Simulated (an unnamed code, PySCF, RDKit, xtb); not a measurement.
# GaSiH7O4: ranking a sample of isomers, part 4 of 4

Which of a sample of isomers of GaSiH7O4 is the most stable in the gas at 298.15 K, and what are its properties? The sample is small against all isomers, and the most stable one of this formula need not be in it.

xtb, the unnamed code and PySCF; isolated molecules. The steps go on from the part before.

## 14. Density, orbitals and dipole (PBE0/def2-SVPD)

Contents of input.yaml:

```yaml
crystal:
  periodic: [false, false, false]
  atoms:
    - {symbol: Ga, position_ang: [-0.092705, -1.423149, -1.324787]}
    - {symbol: O, position_ang: [1.337548, -0.873846, 0.088577]}
    - {symbol: O, position_ang: [-1.500848, -1.266882, -0.122259]}
    - {symbol: O, position_ang: [-2.461352, 1.227076, 0.649755]}
    - {symbol: O, position_ang: [-0.332407, 0.228036, 1.748490]}
    - {symbol: Si, position_ang: [-1.824493, -0.244698, 1.075489]}
    - {symbol: H, position_ang: [1.731087, -1.642327, 0.519157]}
    - {symbol: H, position_ang: [0.298932, -2.924294, -1.559695]}
    - {symbol: H, position_ang: [-0.037405, -0.244185, -2.354474]}
    - {symbol: H, position_ang: [-2.655517, -0.893263, 2.118621]}
    - {symbol: H, position_ang: [-3.259221, 1.227146, 0.113816]}
    - {symbol: H, position_ang: [0.837676, -0.380118, 0.803032]}
    - {symbol: H, position_ang: [-0.302661, 1.149397, 2.031660]}
basis:
  gaussian:
    orbitals: def2-SVPD
hamiltonian:
  xc: pbe0
output: {forces: true, orbitals: {seedname: orbitals}}
```

Started as:

```bash
$ dft run input.yaml --threads 2 --pin off --max-ram 6090MiB --events-out events.jsonl --progress --plain --runs-dir runs
```

Standard output, cut to the lines that bear on the results:

```text
Warning: RAYON_NUM_THREADS=2 ignored (pool sized by the plan → 2); use --threads N
Functional definition: PBE0
  name "PBE0"
[...]
1883 factors; their error is unknown
[...]
mean field -68529.41513912 eV, -2518.4095554566 hartree, gradient 6.8e-5 eV, S^2 0.000000; 0 other end points of the search recorded, 0 dependent functions left out
[...]
reference -68529.41518410 eV, -2518.4095571098 hartree; 42, 42 occupied and 168, 168 virtual orbitals, 1883 factors
[...]
Atom 8 at    -0.037405    -0.244185    -2.354474 Å, force     0.004213    -0.026595     0.034993 eV/Å
Atom 9 at    -2.655517    -0.893263     2.118621 Å, force     0.014868     0.028769    -0.004570 eV/Å
Atom 10 at    -3.259221     1.227146     0.113816 Å, force     0.076542     0.075216     0.063862 eV/Å
Atom 11 at     0.837676    -0.380118     0.803032 Å, force     0.059698    -0.042207    -0.095912 eV/Å
Atom 12 at    -0.302661     1.149397     2.031660 Å, force     0.029522    -0.111109     0.010474 eV/Å
Dipole moment:     0.148335     0.171108     0.409251 e Å
```

It took 6.6 s on 2 threads of Intel Xeon 6975P-C (Granite Rapids), shared host; peak memory 0.83 GiB.

## 15. Electronic excitations (TD-PBE0/def2-SVPD)

An in-house driver calls PySCF's response routines at TD-PBE0/def2-SVPD; it has no typed input.

Standard output:

```text
coarse grid: 51856 points
cycle   1  E = -2518.1184200502  dE =  8.476e-02  |g| = 1.284e+00  |ddm| = 4.860e+00
cycle   2  E = -2517.6358205034  dE =  4.826e-01  |g| = 2.025e+00  |ddm| = 3.952e+00
cycle   3  E = -2518.3997697970  dE = -7.639e-01  |g| = 2.257e-01  |ddm| = 2.480e+00
cycle   4  E = -2518.4081127890  dE = -8.343e-03  |g| = 9.266e-02  |ddm| = 4.144e-01
cycle   5  E = -2518.4096270030  dE = -1.514e-03  |g| = 1.812e-02  |ddm| = 9.778e-02
cycle   6  E = -2518.4096798068  dE = -5.280e-05  |g| = 6.068e-03  |ddm| = 3.209e-02
cycle   7  E = -2518.4096847316  dE = -4.925e-06  |g| = 9.854e-04  |ddm| = 6.970e-03
final grid: 107656 points
cycle   8  E = -2518.4096032844  dE =  9.494e-08  |g| = 1.390e-03  |ddm| = 7.942e-03
cycle   9  E = -2518.4096027860  dE =  4.984e-07  |g| = 2.155e-03  |ddm| = 3.269e-03
cycle  10  E = -2518.4096036474  dE = -8.614e-07  |g| = 9.605e-05  |ddm| = 1.907e-03
cycle  11  E = -2518.4096036493  dE = -1.956e-09  |g| = 2.148e-05  |ddm| = 2.220e-04
cycle  12  E = -2518.4096036494  dE = -8.504e-11  |g| = 5.414e-06  |ddm| = 3.072e-05
converged SCF energy = -2518.4096036494

Static polarisability (au): isotropic 71.919, principal 65.822 69.097 80.839

Singlet excitations
state   eV       nm        f      main configurations
  1   6.4283    192.9   0.00583   H->L 0.91
  2   6.9328    178.8   0.00027   H->L+1 0.79, H->L+3 0.08
  3   7.4903    165.5   0.01638   H->L+2 0.60, H->L+4 0.22, H->L+3 0.11
  4   7.5501    164.2   0.01538   H->L+4 0.59, H->L+3 0.16, H->L+2 0.09
  5   7.5897    163.4   0.08257   H->L+3 0.41, H-1->L 0.24, H->L+2 0.16
  6   7.7019    161.0   0.01291   H-1->L 0.59, H->L+3 0.20, H->L+2 0.09
  7   7.7654    159.7   0.02205   H-2->L 0.84, H-1->L 0.09
  8   7.9977    155.0   0.02534   H-3->L 0.58, H-1->L+1 0.22

Triplet excitations (Tamm-Dancoff, eV): 6.1581 6.6756 6.9810
```

The roots found:

```
excited state  energy (eV)  strength
            1        6.428    0.0058
            2        6.933    0.0003
            3        7.490    0.0164
            4        7.550    0.0154
            5        7.590    0.0826
            6        7.702    0.0129
            7        7.765    0.0221
            8        7.998    0.0253
```

## 16. NMR shieldings (GIAO PBE0/pcSseg-1)

An in-house driver calls PySCF's response routines at GIAO PBE0/pcSseg-1; it has no typed input.

Standard output:

```text
coarse grid: 51856 points
cycle   1  E = -2518.3686845416  dE =  8.112e-02  |g| = 1.580e+00  |ddm| = 3.307e+00
cycle   2  E = -2517.8958213628  dE =  4.729e-01  |g| = 2.251e+00  |ddm| = 2.219e+00
cycle   3  E = -2518.6938380552  dE = -7.980e-01  |g| = 2.933e-01  |ddm| = 1.589e+00
cycle   4  E = -2518.7072093216  dE = -1.337e-02  |g| = 1.103e-01  |ddm| = 2.243e-01
cycle   5  E = -2518.7090624949  dE = -1.853e-03  |g| = 2.065e-02  |ddm| = 7.290e-02
cycle   6  E = -2518.7091240789  dE = -6.158e-05  |g| = 7.479e-03  |ddm| = 1.556e-02
cycle   7  E = -2518.7091306007  dE = -6.522e-06  |g| = 8.970e-04  |ddm| = 4.261e-03
final grid: 107656 points
cycle   8  E = -2518.7090809618  dE =  5.301e-08  |g| = 1.188e-03  |ddm| = 1.626e-03
cycle   9  E = -2518.7090806469  dE =  3.149e-07  |g| = 1.812e-03  |ddm| = 1.826e-03
cycle  10  E = -2518.7090811996  dE = -5.528e-07  |g| = 9.329e-05  |ddm| = 1.101e-03
cycle  11  E = -2518.7090812011  dE = -1.462e-09  |g| = 3.500e-05  |ddm| = 8.376e-05
cycle  12  E = -2518.7090812013  dE = -1.892e-10  |g| = 4.938e-06  |ddm| = 2.240e-05
converged SCF energy = -2518.7090812013

GIAO shielding tensors (ppm)
atom      isotropic    diamagn.    paramagn.     s11        s22        s33       span
  0 Ga    1494.263    2639.133   -1144.870   1340.428   1412.952   1729.409    388.981
  1 O      289.167     390.771    -101.604    248.670    283.959    334.872     86.201
  2 O      231.582     401.840    -170.258    169.923    229.258    295.566    125.643
  3 O      263.521     389.567    -126.046    230.554    250.815    309.194     78.640
  4 O      267.508     395.983    -128.475    229.088    266.910    306.527     77.439
  5 Si     401.350     879.761    -478.411    367.347    389.609    447.094     79.747
  6 H       29.030      31.220      -2.191     21.772     23.750     41.567     19.795
  7 H       26.668      28.206      -1.538     20.668     21.394     37.944     17.276
  8 H       26.474      29.318      -2.845     20.777     21.302     37.342     16.565
  9 H       26.423      26.962      -0.539     22.754     23.416     33.099     10.345
 10 H       29.268      29.938      -0.671     21.794     23.611     42.400     20.606
 11 H       21.713      29.097      -7.384      6.328     13.224     45.586     39.258
 12 H       29.157      32.428      -3.271     21.199     24.145     42.127     20.927
```

Isotropic shieldings, averaged over atoms that the bond graph makes equivalent (absolute, not shifts):

```
   atoms  shielding (ppm)
     Ga1           1494.3
      O2            289.2
      O3            231.6
  O4, O5            265.5
     Si6            401.3
 H7, H12            25.37
  H8, H9            26.57
     H10            26.42
H11, H13            29.21
```

## 17. The cation at the same geometry (PBE0/def2-SVPD)

Contents of input.yaml:

```yaml
crystal:
  periodic: [false, false, false]
  atoms:
    - symbol: Ga
      position_ang: [-0.092705, -1.423149, -1.324787]
    - symbol: O
      position_ang: [1.337548, -0.873846, 0.088577]
    - symbol: O
      position_ang: [-1.500848, -1.266882, -0.122259]
    - symbol: O
      position_ang: [-2.461352, 1.227076, 0.649755]
    - symbol: O
      position_ang: [-0.332407, 0.228036, 1.748490]
    - symbol: Si
      position_ang: [-1.824493, -0.244698, 1.075489]
    - symbol: H
      position_ang: [1.731087, -1.642327, 0.519157]
    - symbol: H
      position_ang: [0.298932, -2.924294, -1.559695]
    - symbol: H
      position_ang: [-0.037405, -0.244185, -2.354474]
    - symbol: H
      position_ang: [-2.655517, -0.893263, 2.118621]
    - symbol: H
      position_ang: [-3.259221, 1.227146, 0.113816]
    - symbol: H
      position_ang: [0.837676, -0.380118, 0.803032]
    - symbol: H
      position_ang: [-0.302661, 1.149397, 2.031660]
basis:
  gaussian:
    orbitals: def2-SVPD
total_charge: 1
magnetization:
  spin_polarized: true
  initial_magnetization: 1
hamiltonian:
  xc: pbe0
```

Started as:

```bash
$ dft run input.yaml --threads 2 --pin off --max-ram 6090MiB --events-out events.jsonl --progress --plain --runs-dir runs
```

Standard output, cut to the lines that bear on the results:

```text
Warning: RAYON_NUM_THREADS=2 ignored (pool sized by the plan → 2); use --threads N
[... 2 set-up lines as earlier in the session ...]
[...]
1883 factors; their error is unknown
[...]
mean field -68519.62042854 eV, -2518.0496064820 hartree, gradient 3.2e-5 eV, S^2 0.763042; 5 other end points of the search recorded, 0 dependent functions left out
reference -68519.62047491 eV, -2518.0496081859 hartree; 42, 41 occupied and 168, 169 virtual orbitals, 1883 factors
Total energy: -68519.62047491 eV, -2518.0496081859 hartree
```

It took 19 s on 2 threads of Intel Xeon 6975P-C (Granite Rapids), shared host; peak memory 1.1 GiB.

Difference from the parent: 9.79 eV.

## 18. The anion at the same geometry (PBE0/def2-SVPD)

Edit input.yaml of step 17 so:

```diff
@@ -1 +1,3 @@
+basis:
+  gaussian: {orbitals: def2-SVPD}
 crystal:
@@ -29,10 +31,5 @@
       position_ang: [-0.302661, 1.149397, 2.031660]
-basis:
-  gaussian:
-    orbitals: def2-SVPD
-total_charge: 1
-magnetization:
-  spin_polarized: true
-  initial_magnetization: 1
-hamiltonian:
-  xc: pbe0
+total_charge: -1
+magnetization: {spin_polarized: true, initial_magnetization: 1}
+hamiltonian: {xc: pbe0}
+scf: {lower_state_search: "off"}
```

Started as:

```bash
$ dft run input.yaml --threads 2 --pin off --max-ram 6090MiB --events-out events.jsonl --progress --plain --runs-dir runs
```

Standard output, cut to the lines that bear on the results:

```text
Warning: RAYON_NUM_THREADS=2 ignored (pool sized by the plan → 2); use --threads N
[... 2 set-up lines as earlier in the session ...]
[...]
1883 factors; their error is unknown
[...]
mean field -68528.55645541 eV, -2518.3779994125 hartree, gradient 1.5e-6 eV, S^2 0.750380; 0 other end points of the search recorded, 0 dependent functions left out
reference -68528.55649776 eV, -2518.3780009688 hartree; 43, 42 occupied and 167, 168 virtual orbitals, 1883 factors
Total energy: -68528.55649776 eV, -2518.3780009688 hartree
Checks for a lower state left out: stability, starts, cluster_reference, orbital_swaps, neighbouring_geometries, increment
```

Run time: 8.1 s. Hardware: 2 threads of Intel Xeon 6975P-C (Granite Rapids), shared host; peak memory 0.92 GiB.

Parent less the species with the added electron: -0.86 eV. The extra electron isn't bound at this geometry, so the number measures the basis, not the molecule.

## 19. The triplet at the same geometry (PBE0/def2-SVPD)

Contents of input.yaml:

```yaml
crystal:
  periodic: [false, false, false]
  atoms:
    - {symbol: Ga, position_ang: [-0.092705, -1.423149, -1.324787]}
    - {symbol: O, position_ang: [1.337548, -0.873846, 0.088577]}
    - {symbol: O, position_ang: [-1.500848, -1.266882, -0.122259]}
    - {symbol: O, position_ang: [-2.461352, 1.227076, 0.649755]}
    - {symbol: O, position_ang: [-0.332407, 0.228036, 1.748490]}
    - {symbol: Si, position_ang: [-1.824493, -0.244698, 1.075489]}
    - {symbol: H, position_ang: [1.731087, -1.642327, 0.519157]}
    - {symbol: H, position_ang: [0.298932, -2.924294, -1.559695]}
    - {symbol: H, position_ang: [-0.037405, -0.244185, -2.354474]}
    - {symbol: H, position_ang: [-2.655517, -0.893263, 2.118621]}
    - {symbol: H, position_ang: [-3.259221, 1.227146, 0.113816]}
    - {symbol: H, position_ang: [0.837676, -0.380118, 0.803032]}
    - {symbol: H, position_ang: [-0.302661, 1.149397, 2.031660]}
basis:
  gaussian:
    orbitals: def2-SVPD
magnetization:
  spin_polarized: true
  initial_magnetization: 2
hamiltonian:
  xc: {name: PBE0}
```

Started as:

```bash
$ dft run input.yaml --threads 2 --pin off --max-ram 6090MiB --events-out events.jsonl --progress --plain --runs-dir runs
```

Standard output, cut to the lines that bear on the results:

```text
Warning: RAYON_NUM_THREADS=2 ignored (pool sized by the plan → 2); use --threads N
[... 2 set-up lines as earlier in the session ...]
[...]
1883 factors; their error is unknown
[...]
mean field -68523.10538901 eV, -2518.1776764171 hartree, gradient 2.8e-5 eV, S^2 2.011358; 7 other end points of the search recorded, 0 dependent functions left out
reference -68523.10544290 eV, -2518.1776783974 hartree; 43, 41 occupied and 167, 169 virtual orbitals, 1883 factors
Total energy: -68523.10544290 eV, -2518.1776783974 hartree
```

Wall time 21 s (2 threads of Intel Xeon 6975P-C (Granite Rapids), shared host); peak memory 1.1 GiB.

It lies 6.31 eV above the singlet.

## 20. What came out

This closing draws on all 4 parts.

| quantity | value |
| --- | --- |
| lowest structure found | O[SiH](O)[O][GaH2-][OH2+], singlet |
| next finalist | O[Si](O)(O)[OH+][GaH3-], singlet, 1.3 kcal/mol higher in G |
| share at equilibrium, among the finalists | 89.7 % |
| funnel | 49 starts, 33 minima at GFN2-xTB, 14 screening runs, 1 rescued, 5 relaxed, 4 ranked |
| dipole moment (PBE0/def2-SVPD) | 2.25 D |
| HOMO energy (PBE0/def2-SVPD) | -7.76 eV |
| LUMO energy (PBE0/def2-SVPD) | -0.25 eV |
| HOMO–LUMO gap (PBE0/def2-SVPD) | 7.51 eV |
| lowest excitation (TD-PBE0/def2-SVPD) | 6.43 eV (f = 0.006) |
| strongest of the states computed, same level | 7.59 eV (f = 0.083) |
| lowest triplet excitation, same level, Tamm-Dancoff | 6.16 eV |
| vertical ionisation energy | 9.79 eV |
| vertical electron affinity | -0.86 eV (unbound: the value depends on the basis) |
| vertical triplet less singlet | +6.31 eV |

What this shows: `O[SiH](O)[O][GaH2-][OH2+]` comes out lowest. Its margin of 1.3 kcal/mol is inside the likely error of CCSD(T)/def2-SVP + MP2/def2-TZVPP - MP2/def2-SVP with harmonic terms (about 1.5 kcal/mol), so the order of the first two is not settled. PBE0-D4/def2-SVP, HF/def2-SVP and MP2/def2-SVP already put its bonding pattern lowest among the structures in one piece. 7 minima inside the window were never screened. The search is not exhaustive (a finite list of starts, one conformer a finalist), so a lower isomer can't be ruled out.
